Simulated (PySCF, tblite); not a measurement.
# C6H9Al: Lewis adducts

Wanted: Lewis adducts for C6H9Al (`C=[CH][Al]([CH]=C)[CH]=C`).

Programs: tblite 0.8.0 and PySCF 2.14.0, with routines of our own; each step states its level. All values are computed. Atoms count from 0.

## (1) The system as given

16 atoms, charge 0, multiplicity 1; geometry from: start built from the parent or by distance geometry.

## (2) Relaxing the molecule with GFN2-xTB

The job: settings as JSON, then the geometry in Å.

```
{"job": {"kind": "relax", "xc": "GFN2-xTB", "basis": "xTB"}, "charge": 0, "multiplicity": 1}
C     -2.471900     1.438600    -0.351100
C     -1.882300     0.283600    -0.535500
Al     0.017400    -0.007600     0.057700
C      1.002900     1.493700     0.871400
C      2.266400     1.326000     1.298300
C      0.855100    -1.755700    -0.224700
C      0.219000    -2.768700    -0.788500
H     -1.966200     2.296500     0.114500
H     -3.508300     1.558800    -0.668800
H     -2.410400    -0.557000    -0.964700
H      0.498900     2.428500     1.022000
H      2.787900     2.154300     1.744000
H      2.777500     0.387500     1.176400
H      1.902700    -1.880100     0.095900
H     -0.818500    -2.655700    -1.105100
H      0.714600    -3.724800    -0.892000
```

Started as:

```console
> OMP_NUM_THREADS=1 python redox_run.py task.json out
```

The driver reads the jobs from task.json and runs them one after another.

The log of the run:

```text
step      E/eV     max force
  0    -498.74952    2.079
  1    -498.81402    1.405
  2    -498.85153    0.457
  3    -498.87200    0.429
  4    -498.88362    0.354
  5    -498.88959    0.278
  6    -498.89455    0.258
  7    -498.90011    0.175
  8    -498.90427    0.159
  9    -498.90612    0.089
 10    -498.90701    0.076
 11    -498.90759    0.050
 12    -498.90797    0.043
 13    -498.90818    0.039
 14    -498.90829    0.027
 15    -498.90835    0.025
 16    -498.90841    0.019
 17    -498.90847    0.027
 18    -498.90854    0.026
 19    -498.90860    0.021
 20    -498.90866    0.017
 21    -498.90871    0.018
 22    -498.90878    0.028
 23    -498.90892    0.045
 24    -498.90914    0.052
 25    -498.90939    0.040
 26    -498.90958    0.040
 27    -498.90972    0.030
 28    -498.90983    0.024
 29    -498.90991    0.020
 30    -498.90995    0.011
 31    -498.90996    0.009
```

Along the way:

```csv
step,energy from step 0 (eV),largest force (eV/Å)
0,0.0000,2.0790
1,-0.0645,1.4049
2,-0.1020,0.4571
3,-0.1225,0.4288
4,-0.1341,0.3545
5,-0.1401,0.2775
6,-0.1450,0.2583
7,-0.1506,0.1749
8,-0.1547,0.1590
9,-0.1566,0.0885
10,-0.1575,0.0764
11,-0.1581,0.0496
12,-0.1584,0.0432
13,-0.1587,0.0389
14,-0.1588,0.0275
15,-0.1588,0.0248
16,-0.1589,0.0191
17,-0.1590,0.0273
18,-0.1590,0.0259
19,-0.1591,0.0211
20,-0.1591,0.0171
21,-0.1592,0.0184
22,-0.1593,0.0281
23,-0.1594,0.0446
24,-0.1596,0.0522
25,-0.1599,0.0402
26,-0.1601,0.0402
27,-0.1602,0.0301
28,-0.1603,0.0241
29,-0.1604,0.0204
30,-0.1604,0.0108
31,-0.1604,0.0087
```

Close pairs (by a distance rule), those that changed most:

| bond | before (Å) | after (Å) | change (Å) |
| --- | --- | --- | --- |
| Al2–C5 | 1.959 | 1.986 | +0.027 |
| C1–Al2 | 2.011 | 1.986 | -0.026 |
| C0–C1 | 1.310 | 1.334 | +0.024 |
| C3–H10 | 1.073 | 1.093 | +0.020 |
| C0–H7 | 1.099 | 1.082 | -0.017 |
| Al2–C3 | 1.972 | 1.986 | +0.015 |
| C5–C6 | 1.322 | 1.334 | +0.012 |
| C1–H9 | 1.082 | 1.093 | +0.011 |

The final coordinates are the input of the step that follows.

## (3) Vibrational analysis with GFN2-xTB

The job: settings as JSON, then the geometry in Å.

```
{"job": {"kind": "ir", "xc": "GFN2-xTB", "basis": "xTB"}, "charge": 0, "multiplicity": 1}
C     -2.480321     1.410520    -0.360326
C     -1.882938     0.230526    -0.536541
Al    -0.000589     0.000831     0.052885
C      0.971767     1.518917     0.886672
C      2.233650     1.347289     1.284928
C      0.909289    -1.746774    -0.195640
C      0.242931    -2.755107    -0.760991
H     -1.956460     2.240669     0.094893
H     -3.503678     1.616769    -0.651326
H     -2.484533    -0.551987    -1.004891
H      0.542381     2.510122     1.051339
H      2.828430     2.123961     1.751566
H      2.736622     0.397500     1.158899
H      1.942627    -1.951332     0.094309
H     -0.785921    -2.639742    -1.075689
H      0.671546    -3.734272    -0.940525
```

The log of the run:

```text
mode    cm-1     km/mol
  1     -27.1      0.14
  2      60.9      0.00
  3      62.2      0.00
  4      92.1      0.14
  5      92.4      0.18
  6     124.1      0.00
  7     153.7      0.33
  8     253.9     29.11
  9     254.1     28.98
 10     340.9      0.00
 11     341.4      0.01
 12     458.6     66.00
 13     467.3      0.00
 14     658.3    176.14
 15     658.7    175.14
 16     919.8      0.25
 17     920.1      0.02
 18     922.2     36.41
 19     964.6     18.57
 20     964.9     19.12
 21     967.6      0.07
 22    1036.1      0.01
 23    1036.3      0.00
 24    1042.7     33.07
 25    1246.0     12.86
 26    1246.2     13.54
 27    1251.3      0.00
 28    1405.7      0.00
 29    1407.6      0.98
 30    1407.7      0.92
 31    1611.0      0.46
 32    1611.3     21.98
 33    1611.4     21.36
 34    2918.1      3.72
 35    2921.7    101.60
 36    2922.7    106.11
 37    3020.0    130.52
 38    3020.5     94.04
 39    3021.7     44.51
 40    3042.4      1.91
 41    3043.9     64.62
 42    3044.3     66.93
ZPE 314.459  H(298)-E 346.025  G(298)-E 222.518 kJ/mol  S 414.24 J/(mol K)
```

Which atoms move in the most intense modes:

```
cm⁻¹  km/mol                                atoms
 459    66.0  Al2 23 %, C3 13 %, C5 13 %, C1 13 %
 658   176.1                    Al2 49 %, C3 22 %
 659   175.1           Al2 49 %, C1 17 %, C5 16 %
2922   101.6          H10 43 %, H13 34 %, H9 15 %
2923   106.1                    H9 57 %, H13 35 %
3020   130.5                   H11 68 %, H15 20 %
3020    94.0                   H15 63 %, H11 17 %
3044    66.9                    H7 54 %, H14 33 %
```

## (4) Geometry optimisation at PBE0-D3(BJ)/ma-def2-SVP

The job, as its differences from that of step 3:

```diff
@@ -1,2 +1,2 @@
-{"job": {"kind": "ir", "xc": "GFN2-xTB", "basis": "xTB"}, "charge": 0, "multiplicity": 1}
+{"job": {"xc": "PBE0", "basis": "ma-def2-SVP", "d3": "d3bj", "grid": 1, "kind": "geom"}, "charge": 0, "multiplicity": 1}
 C     -2.480321     1.410520    -0.360326
```

The log of the run:

```text
step   0  E = -475.77233539  max force = 0.017889
step   1  E = -475.77449108  max force = 0.003577
step   2  E = -475.77422920  max force = 0.007732
step   3  E = -475.77487136  max force = 0.004206
step   4  E = -475.77489972  max force = 0.002007
step   5  E = -475.77503913  max force = 0.000862
step   6  E = -475.77494028  max force = 0.002619
step   7  E = -475.77499810  max force = 0.001886
step   8  E = -475.77503210  max force = 0.001025
step   9  E = -475.77504090  max force = 0.000155
optimisation converged
```

Run time: 94 s. Hardware: 1 thread of Intel Xeon Platinum 8488C, shared host; peak memory 0.7 GiB.

Along the way: (the energy doesn't fall at every step)

| step | energy from step 0 (eV) | largest force component (eV/Å) |
| --- | --- | --- |
| 0 | 0.0000 | 0.9199 |
| 1 | -0.0587 | 0.1839 |
| 2 | -0.0515 | 0.3976 |
| 3 | -0.0690 | 0.2163 |
| 4 | -0.0698 | 0.1032 |
| 5 | -0.0736 | 0.0443 |
| 6 | -0.0709 | 0.1347 |
| 7 | -0.0725 | 0.0970 |
| 8 | -0.0734 | 0.0527 |
| 9 | -0.0736 | 0.0080 |

Close pairs (by a distance rule), those that changed most:

```csv
bond,before (Å),after (Å),change (Å)
Al2–C3,1.986,1.951,-0.035
C1–Al2,1.986,1.951,-0.035
Al2–C5,1.986,1.951,-0.035
C0–H7,1.082,1.098,+0.016
C6–H14,1.082,1.098,+0.016
C4–H12,1.082,1.098,+0.016
C0–H8,1.084,1.098,+0.014
C6–H15,1.084,1.098,+0.014
```

Where it ended (Å):

```
atom    x (Å)    y (Å)    z (Å)
  C0  -2.4421   1.5146  -0.2905
  C1  -1.8512   0.3212  -0.4787
 Al2  -0.0016   0.0012   0.0531
  C3   1.0428   1.4371   0.8612
  C4   2.3193   1.2502   1.2415
  C5   0.8050  -1.7537  -0.2233
  C6   0.1204  -2.7623  -0.7917
  H7  -1.9150   2.3609   0.1686
  H8  -3.4812   1.7181  -0.5811
  H9  -2.4769  -0.4524  -0.9479
 H10   0.6347   2.4435   1.0365
 H11   2.9277   2.0417   1.6987
 H12   2.8308   0.2872   1.1152
 H13   1.8402  -1.9843   0.0689
 H14  -0.9196  -2.6476  -1.1232
 H15   0.5534  -3.7573  -0.9594
```

```csv
at the end point,value
point group (found at 0.08 Å tolerance),C3h
"rotational constants (GHz, main isotopes)","1.891, 1.888, 0.945"
dipole moment (D),0.00
```

## (5) Geometry optimisation with GFN2-xTB

This step treats C5H5N, `c1ccncc1`.

The job: settings as JSON, then the geometry in Å.

```
{"job": {"kind": "relax", "xc": "GFN2-xTB", "basis": "xTB"}, "charge": 0, "multiplicity": 1}
N     -1.530400    -0.261000     0.000600
C     -0.725900    -1.326800    -0.007900
C      0.656700    -1.079700     0.012700
C      1.160700     0.220200    -0.025200
C      0.256700     1.245400    -0.001900
C     -1.096800     0.998000    -0.016600
H     -1.112100    -2.348200     0.015300
H      1.332700    -1.903400     0.021600
H      2.259300     0.371000    -0.009900
H      0.597700     2.282300    -0.019200
H     -1.787900     1.807500    -0.021400
```

The log of the run:

```text
step      E/eV     max force
  0    -439.24292    2.186
  1    -439.37317    1.100
  2    -439.42180    0.837
  3    -439.44923    0.354
  4    -439.45612    0.253
  5    -439.46066    0.217
  6    -439.46332    0.213
  7    -439.46544    0.112
  8    -439.46619    0.091
  9    -439.46651    0.051
 10    -439.46664    0.031
 11    -439.46671    0.020
 12    -439.46674    0.024
 13    -439.46678    0.020
 14    -439.46680    0.012
 15    -439.46681    0.007
```

Step by step:

```csv
step,energy from step 0 (eV),largest force (eV/Å)
0,0.0000,2.1863
1,-0.1302,1.1004
2,-0.1789,0.8371
3,-0.2063,0.3542
4,-0.2132,0.2532
5,-0.2177,0.2174
6,-0.2204,0.2132
7,-0.2225,0.1116
8,-0.2233,0.0915
9,-0.2236,0.0511
10,-0.2237,0.0309
11,-0.2238,0.0198
12,-0.2238,0.0236
13,-0.2239,0.0199
14,-0.2239,0.0121
15,-0.2239,0.0073
```

Distances of close pairs at the start and the end, largest changes first:

```
  bond  before (Å)  after (Å)  change (Å)
 C3–H8       1.109      1.081      -0.028
 C3–C4       1.367      1.386      +0.019
C5–H10       1.064      1.082      +0.018
 C1–C2       1.405      1.387      -0.018
 N0–C1       1.335      1.322      -0.014
 C2–H7       1.066      1.079      +0.014
 C4–H9       1.092      1.079      -0.012
 C4–C5       1.376      1.387      +0.011
```

The final coordinates are the input of the step that follows.

## (6) Harmonic vibrations with GFN2-xTB

The job: settings as JSON, then the geometry in Å.

```
{"job": {"kind": "ir", "xc": "GFN2-xTB", "basis": "xTB"}, "charge": 0, "multiplicity": 1}
N     -1.560493    -0.269241    -0.005201
C     -0.697783    -1.270396     0.004811
C      0.677717    -1.092289     0.005260
C      1.171195     0.202739    -0.006479
C      0.272123     1.257319    -0.014565
C     -1.083219     0.963137    -0.013232
H     -1.133841    -2.261247     0.012548
H      1.342289    -1.942614     0.015182
H      2.236282     0.386611    -0.009441
H      0.612865     2.281275    -0.021413
H     -1.826285     1.750047    -0.019398
```

The log of the run:

```text
mode    cm-1     km/mol
  1     326.5      0.00
  2     375.8      3.50
  3     581.3      3.94
  4     616.9      0.59
  5     687.3     16.37
  6     720.4      6.52
  7     892.1      0.00
  8     912.6      0.57
  9     925.7      0.00
 10     937.4      0.02
 11     986.2     11.93
 12    1081.2      1.01
 13    1098.4      1.23
 14    1101.5      3.53
 15    1165.5      0.00
 16    1207.9      2.29
 17    1275.3      1.56
 18    1284.3      1.34
 19    1409.9      7.13
 20    1450.1      6.79
 21    1574.5      8.96
 22    1582.9     44.94
 23    3054.2     29.10
 24    3056.9     30.49
 25    3069.2     21.68
 26    3090.2     67.72
 27    3093.4     23.98
ZPE 224.645  H(298)-E 238.930  G(298)-E 154.081 kJ/mol  S 284.59 J/(mol K)
```

The strongest bands and the atoms that carry them (share of the mass-weighted mode):

```
cm⁻¹  km/mol                                atoms
 687    16.4  N0 16 %, C2 14 %, C4 14 %, H10 11 %
 986    11.9   N0 23 %, C3 15 %, C4 15 %, C2 15 %
1583    44.9   C5 22 %, C1 22 %, C2 20 %, C4 20 %
3054    29.1                              H6 90 %
3057    30.5                             H10 90 %
3069    21.7                              H8 80 %
3090    67.7                     H7 56 %, H9 34 %
3093    24.0            H9 50 %, H7 28 %, H8 12 %
```

## (7) Relaxing the molecule at PBE0-D3(BJ)/ma-def2-SVP

This step treats C5H5N, `c1ccncc1`.

The job, as its differences from that of step 6:

```diff
@@ -1,2 +1,2 @@
-{"job": {"kind": "ir", "xc": "GFN2-xTB", "basis": "xTB"}, "charge": 0, "multiplicity": 1}
+{"job": {"xc": "PBE0", "basis": "ma-def2-SVP", "d3": "d3bj", "grid": 1, "kind": "geom"}, "charge": 0, "multiplicity": 1}
 N     -1.560493    -0.269241    -0.005201
```

The log of the run:

```text
step   0  E = -247.82392359  max force = 0.010024
step   1  E = -247.82502267  max force = 0.001458
step   2  E = -247.82502940  max force = 0.000083
optimisation converged
```

Wall time 13 s (1 thread of Intel Xeon Platinum 8488C, shared host); peak memory 0.51 GiB.

Along the way:

```csv
step,energy from step 0 (eV),largest force component (eV/Å)
0,0.0000,0.5155
1,-0.0299,0.0750
2,-0.0301,0.0043
```

Distances of close pairs at the start and the end, largest changes first:

```csv
bond,before (Å),after (Å),change (Å)
C5–H10,1.082,1.096,+0.014
C1–H6,1.083,1.096,+0.013
C4–H9,1.079,1.092,+0.013
C2–H7,1.079,1.092,+0.013
C3–H8,1.081,1.093,+0.012
N0–C5,1.322,1.331,+0.010
N0–C1,1.322,1.331,+0.009
C4–C5,1.387,1.396,+0.009
```

Final coordinates:

```xyz
11

N    -1.5751   -0.2771   -0.0032
C    -0.7003   -1.2804    0.0050
C     0.6830   -1.0954    0.0041
C     1.1762    0.2073   -0.0058
C     0.2677    1.2632   -0.0144
C    -1.0957    0.9646   -0.0127
H    -1.1214   -2.2923    0.0127
H     1.3538   -1.9572    0.0111
H     2.2528    0.3968   -0.0068
H     0.6041    2.3022   -0.0224
H    -1.8367    1.7721   -0.0194
```

| at the end point | value |
| --- | --- |
| point group (found at 0.08 Å tolerance) | C2v |
| rotational constants (GHz, main isotopes) | 6.045, 5.836, 2.969 |
| dipole moment (D) | 2.37 |

## (8) Optimising the geometry with GFN2-xTB

This step treats C3H9N, `CN(C)C`.

The job: settings as JSON, then the geometry in Å.

```
{"job": {"kind": "relax", "xc": "GFN2-xTB", "basis": "xTB"}, "charge": 0, "multiplicity": 1}
N      0.022400     0.002400     0.044000
C      0.188300     1.382500     0.263400
C     -1.256200    -0.559500     0.221500
C      1.087000    -0.807000    -0.290000
H     -0.445300     1.957100    -0.409200
H     -0.172600     1.592000     1.315800
H      1.270100     1.653800     0.164700
H     -1.981500     0.048900    -0.399100
H     -1.367200    -1.629900     0.014200
H     -1.625900    -0.393400     1.276800
H      1.155500    -1.025400    -1.376100
H      1.066200    -1.847300     0.196200
H      2.050300    -0.373400     0.063800
```

The log of the run:

```text
step      E/eV     max force
  0    -378.28571    2.984
  1    -378.48177    0.671
  2    -378.52160    0.421
  3    -378.54167    0.318
  4    -378.55685    0.230
  5    -378.56017    0.157
  6    -378.56321    0.165
  7    -378.56526    0.105
  8    -378.56669    0.098
  9    -378.56746    0.097
 10    -378.56826    0.103
 11    -378.56946    0.118
 12    -378.57129    0.130
 13    -378.57389    0.180
 14    -378.57791    0.241
 15    -378.58467    0.324
 16    -378.59480    0.448
 17    -378.61788    0.647
 18    -378.64105    0.497
 19    -378.66146    0.441
 20    -378.67783    0.395
 21    -378.69303    0.396
 22    -378.73732    0.392
 23    -378.75539    0.279
 24    -378.77222    0.273
 25    -378.78082    0.296
 26    -378.78803    0.213
 27    -378.79410    0.166
 28    -378.79828    0.142
 29    -378.80216    0.156
 30    -378.80537    0.162
 31    -378.80835    0.132
 32    -378.81143    0.130
 33    -378.81563    0.153
 34    -378.82185    0.211
 35    -378.82942    0.282
 36    -378.83693    0.305
 37    -378.84611    0.272
 38    -378.85793    0.291
 39    -378.87232    0.306
 40    -378.88684    0.275
 41    -378.89754    0.252
 42    -378.90323    0.154
 43    -378.90148    0.250
 44    -378.90695    0.082
 45    -378.90756    0.049
 46    -378.90811    0.044
 47    -378.90826    0.040
 48    -378.90852    0.030
 49    -378.90890    0.034
 50    -378.90908    0.035
 51    -378.90926    0.038
 52    -378.90942    0.036
 53    -378.90959    0.028
 54    -378.90972    0.027
 55    -378.90980    0.023
 56    -378.90986    0.019
 57    -378.90991    0.014
 58    -378.90994    0.010
 59    -378.90995    0.008
```

The steps of the relaxation: (not every step is listed)

```csv
step,energy from step 0 (eV),largest force (eV/Å)
0,0.0000,2.9843
1,-0.1961,0.6712
2,-0.2359,0.4207
3,-0.2560,0.3180
4,-0.2711,0.2295
5,-0.2745,0.1569
6,-0.2775,0.1649
7,-0.2796,0.1048
8,-0.2810,0.0980
12,-0.2856,0.1299
16,-0.3091,0.4484
20,-0.3921,0.3954
24,-0.4865,0.2726
28,-0.5126,0.1422
32,-0.5257,0.1295
36,-0.5512,0.3053
40,-0.6011,0.2754
44,-0.6212,0.0819
48,-0.6228,0.0304
52,-0.6237,0.0358
54,-0.6240,0.0267
55,-0.6241,0.0228
56,-0.6241,0.0194
57,-0.6242,0.0142
58,-0.6242,0.0100
59,-0.6242,0.0081
```

Close pairs (by a distance rule), those that changed most:

```csv
bond,before (Å),after (Å),change (Å)
N0–C3,1.378,1.447,+0.069
C3–H11,1.148,1.089,-0.060
C1–H5,1.132,1.089,-0.043
C2–H9,1.130,1.089,-0.041
N0–C1,1.407,1.447,+0.040
N0–C2,1.408,1.447,+0.039
C1–H6,1.120,1.089,-0.030
C2–H7,1.132,1.102,-0.030
```

The next job starts from the end point, and lists it.

## (9) Infrared spectrum with GFN2-xTB

The job: settings as JSON, then the geometry in Å.

```
{"job": {"kind": "ir", "xc": "GFN2-xTB", "basis": "xTB"}, "charge": 0, "multiplicity": 1}
N      0.133559    -0.108427     0.525701
C      0.217638     1.328902     0.381195
C     -1.225913    -0.575934     0.359059
C      1.038401    -0.778696    -0.383103
H     -0.057511     1.672510    -0.629542
H     -0.449673     1.800241     1.100985
H      1.237443     1.649066     0.590462
H     -1.636860    -0.348864    -0.638311
H     -1.253512    -1.654409     0.507768
H     -1.859009    -0.105821     1.110457
H      0.802057    -0.583715    -1.441993
H      0.989304    -1.852551    -0.209620
H      2.055300    -0.441328    -0.187106
```

The log of the run:

```text
mode    cm-1     km/mol
  1     217.9      0.00
  2     236.2      0.25
  3     237.7      0.26
  4     372.2     11.41
  5     422.6      0.65
  6     423.9      0.65
  7     872.0     20.79
  8    1025.1      0.00
  9    1060.1      8.65
 10    1060.6      8.14
 11    1080.4      9.04
 12    1080.6      9.15
 13    1190.3     15.65
 14    1276.1      4.99
 15    1277.3      5.18
 16    1412.8      2.85
 17    1412.9      2.86
 18    1429.2      0.01
 19    1486.5      2.32
 20    1486.9      4.09
 21    1487.1      3.85
 22    1495.7      1.67
 23    1495.8      1.62
 24    1505.1     10.60
 25    2832.0     25.89
 26    2832.6     26.29
 27    2847.6    245.80
 28    3008.4      2.01
 29    3013.8      6.27
 30    3015.1     14.44
 31    3017.0     26.87
 32    3018.6     82.09
 33    3020.3    107.11
ZPE 308.940  H(298)-E 326.087  G(298)-E 239.444 kJ/mol  S 290.60 J/(mol K)
```

The strongest bands and the atoms that carry them (share of the mass-weighted mode):

| cm⁻¹ | km/mol | atoms |
| --- | --- | --- |
| 872 | 20.8 | C2 23 %, C3 23 %, C1 23 %, N0 11 % |
| 1190 | 15.7 | N0 22 %, H4 10 % |
| 2832 | 25.9 | H4 61 %, H7 28 % |
| 2833 | 26.3 | H10 56 %, H7 33 % |
| 2848 | 245.8 | H10 33 %, H7 32 %, H4 28 % |
| 3017 | 26.9 | H11 36 %, H12 20 %, H5 13 %, H8 13 % |
| 3019 | 82.1 | H5 29 %, H11 18 %, H8 17 %, H12 14 % |
| 3020 | 107.1 | H5 40 %, H11 28 %, H8 18 % |

## (10) Geometry optimisation at PBE0-D3(BJ)/ma-def2-SVP

This step treats C₃H₉N, `CN(C)C`.

The job, as its differences from that of step 9:

```diff
@@ -1,2 +1,2 @@
-{"job": {"kind": "ir", "xc": "GFN2-xTB", "basis": "xTB"}, "charge": 0, "multiplicity": 1}
+{"job": {"xc": "PBE0", "basis": "ma-def2-SVP", "d3": "d3bj", "grid": 1, "kind": "geom"}, "charge": 0, "multiplicity": 1}
 N      0.133559    -0.108427     0.525701
```

The log of the run:

```text
step   0  E = -174.14174045  max force = 0.012452
step   1  E = -174.14294659  max force = 0.002112
step   2  E = -174.14296720  max force = 0.000127
step   3  E = -174.14296228  max force = 0.000176
step   4  E = -174.14296642  max force = 0.000159
optimisation converged
```

It took 15 s on 1 thread of Intel Xeon Platinum 8488C, shared host; peak memory 0.48 GiB.

Along the way:

```csv
step,energy from step 0 (eV),largest force component (eV/Å)
0,0.0000,0.6403
1,-0.0328,0.1086
2,-0.0334,0.0065
3,-0.0332,0.0091
4,-0.0334,0.0082
```

Distances of close pairs at the start and the end, largest changes first:

| bond | before (Å) | after (Å) | change (Å) |
| --- | --- | --- | --- |
| C3–H10 | 1.102 | 1.115 | +0.013 |
| C2–H7 | 1.102 | 1.115 | +0.013 |
| C1–H4 | 1.102 | 1.115 | +0.013 |
| C1–H5 | 1.089 | 1.101 | +0.012 |
| C3–H11 | 1.089 | 1.101 | +0.012 |
| C2–H8 | 1.089 | 1.101 | +0.012 |
| C1–H6 | 1.089 | 1.101 | +0.012 |
| C3–H12 | 1.089 | 1.101 | +0.012 |

The end geometry:

```xyz
13

N     0.12634   -0.10004    0.49399
C     0.21673    1.33276    0.38437
C    -1.22513   -0.57991    0.36527
C     1.04031   -0.77999   -0.38677
H    -0.07802    1.71232   -0.62203
H    -0.43751    1.81242    1.12852
H     1.24816    1.66441    0.57961
H    -1.66479   -0.38067   -0.64009
H    -1.26004   -1.66673    0.53695
H    -1.87200   -0.09958    1.11543
H     0.81962   -0.60255   -1.46546
H     1.00105   -1.86591   -0.21034
H     2.07151   -0.44518   -0.19587
```

```
                         at the end point                value
  point group (found at 0.08 Å tolerance)                  C3v
rotational constants (GHz, main isotopes)  8.761, 8.760, 4.941
                        dipole moment (D)                 0.52
```

(Continued in part 2 of 4.)
